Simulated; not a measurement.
**RbO3: a trial structure relaxed**

Aim: relax RbO3 from this start, BiF3 (D0_3) type (Fm-3m, No. 225), and see where it ends.

Program: an electronic-structure code. Level of theory: DFT PBE, scalar-relativistic, plane waves, PAW. These are calculated values, not measurements.

2 further runs of the same task are left out: 2 set aside as unsound or not needed.

### 1 The structure to begin with

It takes space group Fm-3m (No. 225, cubic). The conventional cell has a = 6.906 Å, b = 6.906 Å, c = 6.906 Å, α = 90.00°, β = 90.00°, γ = 90.00°. Rb (site symmetry m-3m) has 8 O at 2.99 Å as nearest neighbours. O (site symmetry m-3m) has 8 O at 2.99 Å as nearest neighbours. O (site symmetry -43m) has 4 Rb at 2.99 Å and 4 O at 2.99 Å as nearest neighbours.

Structure file:

```
Rb O
1.0
     0.00000    3.45275    3.45275
     3.45275    0.00000    3.45275
     3.45275    3.45275    0.00000
Rb O
1 3
Direct
  0.00000 0.00000 0.00000
  0.50000 0.50000 0.50000
  0.25000 0.25000 0.25000
  0.75000 0.75000 0.75000
```

### 2 A first look at the start

input.yaml reads:

```yaml
crystal:
  lattice:
    - [0.0, 3.4527523859, 3.4527523859]
    - [3.4527523859, 0.0, 3.4527523859]
    - [3.4527523859, 3.4527523859, 0.0]
  atoms:
    - { symbol: Rb, position: [0.0, 0.0, 0.0] }
    - { symbol: O, position: [0.5, 0.5, 0.5] }
    - { symbol: O, position: [0.25, 0.25, 0.25] }
    - { symbol: O, position: [0.75, 0.75, 0.75] }
basis:
  ecutwfc: 420
kpoints:
  mp_grid: { grid: [4, 4, 4] }
hamiltonian:
  xc: pbe
scf:
  occupations: { method: gaussian, width: 0.1 }
  lower_state_search: "off"
output:
  forces: true
  stress: true
  eigenvalues: true
```

Run with:

```console
dft run input.yaml --threads 1 --pin off --max-ram 2560MiB --backend cpu --events-out ev --progress --plain --runs-dir out
```

Standard output, cut to the lines that bear on the results:

```text
[...]
SCF converged after 7 iterations
Free energy (F): -4956.423897 eV
[...]
E sigma→0 (E₀):  -4956.386072 eV
Entropy (-TS):   -0.075650 eV (-18.912 meV/atom)
Fermi energy:    -0.276942 eV
[...]
--- Forces (eV/Å), atoms counted from 1 ---
  atom   1  Rb    -0.00000000     0.00000000    -0.00000000
  atom   2  O      0.00000000    -0.00000000    -0.00000000
  atom   3  O     -0.00000000    -0.00000000    -0.00000000
  atom   4  O     -0.00000000    -0.00000000    -0.00000000
[...]
--- Stress (GPa, compression-positive) ---
       -5.661063       0.000000      -0.000000
        0.000000      -5.661063       0.000000
        0.000000      -0.000000      -5.661063
  P = ⅓ Tr σ = -5.6611 GPa (-56.611 kbar)
--- Band table (eV; the first three rows and the last of 8) ---
  k-point 0: bands = ["-23.1013", "-16.0253", "-15.3799", "-15.3239", "-7.1807", "-7.1807", "-7.1807", "-1.1701", "-1.1701", "-1.1701", "-1.0551", "-1.0551", "-1.0551", "-0.0399", "-0.0399", "-0.0399", "7.4103", "10.2519"]
[...]
```

It took 1.1 s on 1 thread of Arm Neoverse V1, shared host; peak memory 0.29 GiB.

The probe gives pressure -5.7 GPa, largest force 0.00 eV/Å, gap on this mesh none (metal). The gap decides the next run's mesh: 12×12×12 points.

[end of part 1 of 3]
